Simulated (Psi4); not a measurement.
# C2H5Br (bromoethane) at CAM-B3LYP/6-31G(d) (spherical functions), part 2 of 2

Psi4 1.11. Earlier steps stand in the parts before.

**3. The doublet cation at the same level**

The input, calc.dat:

```
memory 1600 mb

molecule m {
  1 2
  C     -0.429100     0.590100    -0.328800
  C      0.243000    -0.639200     0.222500
  Br     1.994500    -0.223400     0.972400
  H     -1.406200     0.316400    -0.739300
  H      0.162900     1.040400    -1.126700
  H     -0.582800     1.339300     0.449000
  H      0.428800    -1.390300    -0.542500
  H     -0.318900    -1.090600     1.037600
  symmetry c1
}

set {
  reference            uks
  puream               true
  e_convergence        1e-09
  d_convergence        1e-08
  scf_type             pk
  dft_radial_points    99
  dft_spherical_points 590
  maxiter              200
}

e_tot = gradient('cam-b3lyp/6-31G*')
```

On the command line:

```bash
$ psi4 -i calc.dat -o calc.out -n 1
```

calc.out:

```text
Psi4 1.11 release

gradient() will perform analytic gradient computation.

   => Loading Basis Set <=

    Name: 6-31G*
    Role: ORBITAL
    Keyword: BASIS

         ---------------------------------------------------------
                                   SCF
                              UKS Reference
                        1 Threads,   1525 MiB Core
         ---------------------------------------------------------

  ==> Geometry <==

    Molecular point group: c1
    Full point group: C1

    Geometry (in Angstrom), charge = 1, multiplicity = 2:

       Center              X                  Y                   Z               Mass
    ------------   -----------------  -----------------  -----------------  -----------------
         C           -1.850398640209     0.756857093141    -1.019215240213    12.000000000000
         C           -1.178298640209    -0.472442906859    -0.467915240213    12.000000000000
         BR           0.573201359791    -0.056642906859     0.281984759787    78.918337600000
         H           -2.827498640209     0.483157093141    -1.429715240213     1.007825032230
         H           -1.258398640209     1.207157093141    -1.817115240213     1.007825032230
         H           -2.004098640209     1.506057093141    -0.241415240213     1.007825032230
         H           -0.992498640209    -1.223542906859    -1.232915240213     1.007825032230
         H           -1.740198640209    -0.923842906859     0.347184759787     1.007825032230

  Running in c1 symmetry.

  Rotational constants: A =      1.01679  B =      0.12709  C =      0.11797 [cm^-1]
  Rotational constants: A =  30482.71567  B =   3810.19977  C =   3536.72254 [MHz]
  Nuclear repulsion =  164.590838582925386

  Charge       = 1
  Multiplicity = 2
  Electrons    = 51
  Nalpha       = 26
  Nbeta        = 25

  ==> Algorithm <==

  SCF Algorithm Type is PK.
  DIIS enabled.
  MOM disabled.
  Fractional occupation disabled.
  Guess Type is SAD.
  Energy threshold   = 1.00e-09
  Density threshold  = 1.00e-08
  Integral threshold = 1.00e-12

  ==> Primary Basis <==

  Basis Set: 6-31G*
    Blend: 6-31G*
    Number of shells: 34
    Number of basis functions: 70
    Number of Cartesian functions: 75
    Spherical Harmonics?: true
    Max angular momentum: 2

  ==> DFT Potential <==

   => LibXC <=

    Version 7.1.2

   => Composite Functional: CAM-B3LYP <=

    CAM-B3LYP Hyb-GGA Exchange-Correlation Functional

    Deriv               =              1
    GGA                 =           TRUE
    Meta                =          FALSE

    Exchange Hybrid     =           TRUE
    MP2 Hybrid          =          FALSE

   => Exchange Functionals <=

    0.3500         Becke 88 [omega = 0.3300]
    0.4600   Short-range recipe for B88 functional - erf [omega = 0.3300]

   => Exact (HF) Exchange <=

    0.4600            HF,LR [omega = 0.3300]
    0.1900               HF

   => Correlation Functionals <=

    0.1900   Vosko, Wilk & Nusair (VWN5)
    0.8100   Lee, Yang & Parr

   => LibXC Density Thresholds  <==

    XC_HYB_GGA_XC_CAM_B3LYP:  1.00E-14

   => Molecular Quadrature <=

    Radial Scheme          =       TREUTLER
    Pruning Scheme         =           NONE
    Nuclear Scheme         =       TREUTLER

    Blocking Scheme        =         OCTREE
    BS radius alpha        =              1
    Pruning alpha          =              1
    Radial Points          =             99
    Spherical Points       =            590
    Total Points           =         439426
    Total Blocks           =           3131
    Max Points             =            256
    Max Functions          =             69
    Weights Tolerance      =       1.00E-15

  ==> Integral Setup <==

  Using in-core PK algorithm.
   Calculation information:
      Number of atoms:                   8
      Number of AO shells:              34
      Number of primitives:             93
      Number of atomic orbitals:        75
      Number of basis functions:        70

      Integral cutoff                 1.00e-12
      Number of threads:                 1

  Performing in-core PK
  Using 9266565 doubles for integral storage.
  We computed 165187 shell quartets total.
  Whereas there are 177310 unique shell quartets.

  Computing range-separated integrals for PK
  We computed 165187 wK shell quartets total.
  Whereas there are 177310 wK unique shell quartets.

  ==> DiskJK: Disk-Based J/K Matrices <==

    J tasked:                  Yes
    K tasked:                  Yes
    wK tasked:                 Yes
    Omega:               3.300E-01
    Memory [MiB]:              465
    Schwarz Cutoff:          1E-12

  Cached 100.0% of DFT collocation blocks in 0.663 [GiB].

  Minimum eigenvalue in the overlap matrix is 8.6478616287E-03.
  Reciprocal condition number of the overlap matrix is 1.7244151078E-03.
    Using symmetric orthogonalization.

  ==> Pre-Iterations <==

  SCF Guess: Superposition of Atomic Densities via on-the-fly atomic UHF (no occupation information).

   -------------------------
    Irrep   Nso     Nmo
   -------------------------
     A         70      70
   -------------------------
    Total      70      70
   -------------------------

  ==> Iterations <==

                        Total Energy        Delta E     RMS |[F,P]|

   @UKS iter SAD: -2651.20889258519946   -2.65121e+03   0.00000e+00
   @UKS iter   1: -2652.49791292660620   -1.28902e+00   1.94399e-02 ADIIS/DIIS
   @UKS iter   2: -2652.62796563907159   -1.30053e-01   1.36644e-02 ADIIS/DIIS
   @UKS iter   3: -2652.76043288706660   -1.32467e-01   6.75564e-04 ADIIS/DIIS
   @UKS iter   4: -2652.76151146145094   -1.07857e-03   1.90666e-04 ADIIS/DIIS
   @UKS iter   5: -2652.76173495453440   -2.23493e-04   6.65754e-05 DIIS
   @UKS iter   6: -2652.76180734831360   -7.23938e-05   3.61024e-05 DIIS
   @UKS iter   7: -2652.76184217216041   -3.48238e-05   1.33814e-05 DIIS
   @UKS iter   8: -2652.76184546821105   -3.29605e-06   8.09287e-06 DIIS
   @UKS iter   9: -2652.76184601480873   -5.46598e-07   1.46058e-06 DIIS
   @UKS iter  10: -2652.76184603849515   -2.36864e-08   4.61141e-07 DIIS
   @UKS iter  11: -2652.76184604088348   -2.38833e-09   9.10742e-08 DIIS
   @UKS iter  12: -2652.76184604095761   -7.41238e-11   3.10902e-08 DIIS
   @UKS iter  13: -2652.76184604097034   -1.27329e-11   1.59191e-08 DIIS
   @UKS iter  14: -2652.76184604097989   -9.54969e-12   1.23804e-08 DIIS
   @UKS iter  15: -2652.76184604098898   -9.09495e-12   1.19296e-08 DIIS
   @UKS iter  16: -2652.76184604099490   -5.91172e-12   1.18352e-08 DIIS
   @UKS iter  17: -2652.76184604100990   -1.50067e-11   1.17671e-08 DIIS
   @UKS iter  18: -2652.76184604104219   -3.22871e-11   1.16394e-08 DIIS
   @UKS iter  19: -2652.76184604122091   -1.78716e-10   1.08332e-08 DIIS
   @UKS iter  20: -2652.76184604167520   -4.54293e-10   8.30962e-09 DIIS
  Energy and wave function converged.

  ==> Post-Iterations <==

   Electrons on quadrature grid:
      Nalpha   =   25.9999988784 ; deviation = -1.122e-06
      Nbeta    =   24.9999988912 ; deviation = -1.109e-06
      Ntotal   =   50.9999977696 ; deviation = -2.230e-06

   @Spin Contamination Metric:   2.432367909E-03
   @S^2 Expected:                7.500000000E-01
   @S^2 Observed:                7.524323679E-01
   @S   Expected:                5.000000000E-01
   @S   Observed:                5.000000000E-01

    Orbital Energies [Eh]
    ---------------------

    Alpha Occupied:

       1A   -483.216137     2A    -62.903421     3A    -56.726898
       4A    -56.722623     5A    -56.719253     6A    -10.553525
       7A    -10.446886     8A     -9.111815     9A     -6.945917
      10A     -6.935461    11A     -6.923697    12A     -3.041692
      13A     -3.040542    14A     -3.031319    15A     -3.024203
      16A     -3.022698    17A     -1.203531    18A     -1.059023
      19A     -0.920292    20A     -0.785077    21A     -0.750324
      22A     -0.698985    23A     -0.682253    24A     -0.642896
      25A     -0.632104    26A     -0.625378

    Alpha Virtual:

      27A     -0.204339    28A     -0.055937    29A     -0.019738
      30A      0.010488    31A      0.041580    32A      0.043288
      33A      0.044072    34A      0.091817    35A      0.137394
      36A      0.152373    37A      0.169411    38A      0.265059
      39A      0.278999    40A      0.325222    41A      0.340165
      42A      0.412426    43A      0.433694    44A      0.447838
      45A      0.540073    46A      0.597275    47A      0.644540
      48A      0.648266    49A      0.717708    50A      0.772945
      51A      0.793637    52A      0.804778    53A      0.844749
      54A      0.972479    55A      1.304569    56A      1.358074
      57A      1.403414    58A      1.759566    59A      1.805542
      60A      1.807313    61A      2.023772    62A      2.100761
      63A      2.181836    64A      2.193581    65A      2.438253
      66A      4.453087    67A      4.459973    68A      4.525473
      69A      4.547020    70A      4.710115

    Beta Occupied:

       1A   -483.213595     2A    -62.901990     3A    -56.721522
       4A    -56.721304     5A    -56.718218     6A    -10.553191
       7A    -10.446932     8A     -9.107724     9A     -6.935093
      10A     -6.933483    11A     -6.921838    12A     -3.034528
      13A     -3.034225    14A     -3.025084    15A     -3.023010
      16A     -3.020614    17A     -1.172533    18A     -1.045226
      19A     -0.914208    20A     -0.764094    21A     -0.743044
      22A     -0.694812    23A     -0.639181    24A     -0.634364
      25A     -0.614593

    Beta Virtual:

      26A     -0.431562    27A     -0.196464    28A     -0.053975
      29A     -0.015347    30A      0.011200    31A      0.043115
      32A      0.046154    33A      0.046313    34A      0.098329
      35A      0.157867    36A      0.158734    37A      0.173807
      38A      0.283711    39A      0.296275    40A      0.361209
      41A      0.379700    42A      0.414345    43A      0.443692
      44A      0.456510    45A      0.540890    46A      0.608096
      47A      0.653070    48A      0.654425    49A      0.723688
      50A      0.773540    51A      0.800085    52A      0.809376
      53A      0.845127    54A      0.974773    55A      1.306150
      56A      1.358054    57A      1.406607    58A      1.759136
      59A      1.808425    60A      1.809083    61A      2.024879
      62A      2.104023    63A      2.181655    64A      2.194952
      65A      2.438489    66A      4.467300    67A      4.474826
      68A      4.539725    69A      4.550043    70A      4.716404

    Final Occupation by Irrep:
              A
    DOCC [    25 ]
    SOCC [     1 ]
    NA   [    26 ]
    NB   [    25 ]

  @UKS Final Energy: -2652.76184604167520

   => Energetics <=

    Nuclear Repulsion Energy =            164.5908385829253859
    One-Electron Energy =               -3999.4300418346224433
    Two-Electron Energy =                1262.4658029002728199
    DFT Exchange-Correlation Energy =     -80.3884456902510749
    Empirical Dispersion Energy =           0.0000000000000000
    VV10 Nonlocal Energy =                  0.0000000000000000
    Total Energy =                      -2652.7618460416756534

  UHF NO Occupations:
  HONO-2 :   24  A 1.9997768
  HONO-1 :   25  A 1.9992696
  HONO-0 :   26  A 1.0000000
  LUNO+0 :   27  A 0.0007304
  LUNO+1 :   28  A 0.0002232
  LUNO+2 :   29  A 0.0001962
  LUNO+3 :   30  A 0.0000291

Computation Completed

Properties will be evaluated at   0.000000,   0.000000,   0.000000 [a0]

Properties computed using the SCF density matrix

 Multipole Moments:

 ------------------------------------------------------------------------------------
     Multipole            Electronic (a.u.)      Nuclear  (a.u.)        Total (a.u.)
 ------------------------------------------------------------------------------------

 L = 1.  Multiply by 2.5417464519 to convert [e a0] to [Debye]
 Dipole X            :         12.2694613          -13.1011486           -0.8316874
 Dipole Y            :         -1.7373769            1.4606994           -0.2766774
 Dipole Z            :          6.1354623           -6.4766442           -0.3411819
 Magnitude           :                                                    0.9405633

 ------------------------------------------------------------------------------------

	total time  =         29 seconds =       0.48 minutes

         ------------------------------------------------------------
                                   SCF GRAD
         ------------------------------------------------------------

  ==> Geometry <==

    Molecular point group: c1
    Full point group: C1

    Geometry (in Angstrom), charge = 1, multiplicity = 2:

       Center              X                  Y                   Z               Mass
    ------------   -----------------  -----------------  -----------------  -----------------
         C           -1.850398640209     0.756857093141    -1.019215240213    12.000000000000
         C           -1.178298640209    -0.472442906859    -0.467915240213    12.000000000000
         BR           0.573201359791    -0.056642906859     0.281984759787    78.918337600000
         H           -2.827498640209     0.483157093141    -1.429715240213     1.007825032230
         H           -1.258398640209     1.207157093141    -1.817115240213     1.007825032230
         H           -2.004098640209     1.506057093141    -0.241415240213     1.007825032230
         H           -0.992498640209    -1.223542906859    -1.232915240213     1.007825032230
         H           -1.740198640209    -0.923842906859     0.347184759787     1.007825032230

  Nuclear repulsion =  164.590838582925386

  ==> Basis Set <==

  Basis Set: 6-31G*
    Blend: 6-31G*
    Number of shells: 34
    Number of basis functions: 70
    Number of Cartesian functions: 75
    Spherical Harmonics?: true
    Max angular momentum: 2

  ==> DirectJKGrad: Integral-Direct SCF Gradients <==

    Gradient:                    1
    J tasked:                  Yes
    K tasked:                  Yes
    wK tasked:                 Yes
    Omega:               3.300E-01
    Integrals threads:           1
    Schwarz Cutoff:          1E-12

  ==> DFT Potential <==

   => LibXC <=

    Version 7.1.2

   => Composite Functional: CAM-B3LYP <=

    CAM-B3LYP Hyb-GGA Exchange-Correlation Functional

    Deriv               =              1
    GGA                 =           TRUE
    Meta                =          FALSE

    Exchange Hybrid     =           TRUE
    MP2 Hybrid          =          FALSE

   => Exchange Functionals <=

    0.3500         Becke 88 [omega = 0.3300]
    0.4600   Short-range recipe for B88 functional - erf [omega = 0.3300]

   => Exact (HF) Exchange <=

    0.4600            HF,LR [omega = 0.3300]
    0.1900               HF

   => Correlation Functionals <=

    0.1900   Vosko, Wilk & Nusair (VWN5)
    0.8100   Lee, Yang & Parr

   => LibXC Density Thresholds  <==

    XC_HYB_GGA_XC_CAM_B3LYP:  1.00E-14

   => Molecular Quadrature <=

    Radial Scheme          =       TREUTLER
    Pruning Scheme         =           NONE
    Nuclear Scheme         =       TREUTLER

    Blocking Scheme        =         OCTREE
    BS radius alpha        =              1
    Pruning alpha          =              1
    Radial Points          =             99
    Spherical Points       =            590
    Total Points           =         439426
    Total Blocks           =           3131
    Max Points             =            256
    Max Functions          =             69
    Weights Tolerance      =       1.00E-15

  -Total Gradient:
     Atom            X                  Y                   Z
    ------   -----------------  -----------------  -----------------
       1       -0.004100549930    -0.006534893977    -0.000701263335
       2        0.014469194690    -0.014997864662     0.009659444791
       3       -0.004534268765     0.003894920055    -0.002877356893
       4       -0.000519921936     0.002566328224    -0.000733730480
       5        0.001226881762    -0.000591319096     0.002253939412
       6        0.002400126031    -0.001057053442    -0.000218753030
       7       -0.006537915484     0.009189127129     0.000674020928
       8       -0.002401598492     0.007530370587    -0.008055306729

	total time  =          8 seconds =       0.13 minutes

    Psi4 run time: 0:00:37.70
```

Run time: 39 s. Hardware: 1 thread of Intel Xeon Platinum 8488C (Sapphire Rapids), shared host; peak memory 1 GiB.

**4. Outcome**

What follows sums up all 2 parts.

At CAM-B3LYP/6-31G* (spherical functions):

| quantity | value |
| --- | --- |
| singlet C2H5Br: total energy | -2653.14435 Eh |
| singlet C2H5Br: dipole moment | 2.26 D |
| singlet C2H5Br: HOMO energy | -9.07 eV |
| singlet C2H5Br: LUMO energy | 1.54 eV |
| singlet C2H5Br: HOMO–LUMO gap | 10.62 eV |
| singlet C2H5Br: largest force on an atom | 0.279 eV/Å |
| doublet cation: total energy | -2652.76185 Eh |
| doublet cation: HOMO energy (highest over α and β) | -16.72 eV |
| doublet cation: LUMO energy (lowest over α and β) | -11.74 eV |
| doublet cation: ⟨S²⟩ | 0.752 |
| doublet cation: largest force on an atom | 1.181 eV/Å |
| vertical ionisation energy (to the doublet cation) | 10.409 eV |

What this shows: Removing an electron at fixed nuclei costs 10.41 eV (240 kcal/mol). The largest force (singlet C2H5Br) is 0.28 eV/Å: the shape isn't a stationary point for this species at this level. −ε(HOMO) before ionisation, 9.07 eV, is 1.34 eV below this ionisation energy. At CAM-B3LYP/6-31G*: Experiment gives 2.03 D for the dipole moment (NIST CCCBDB), so the computed value is 0.23 D (11 %) too high.
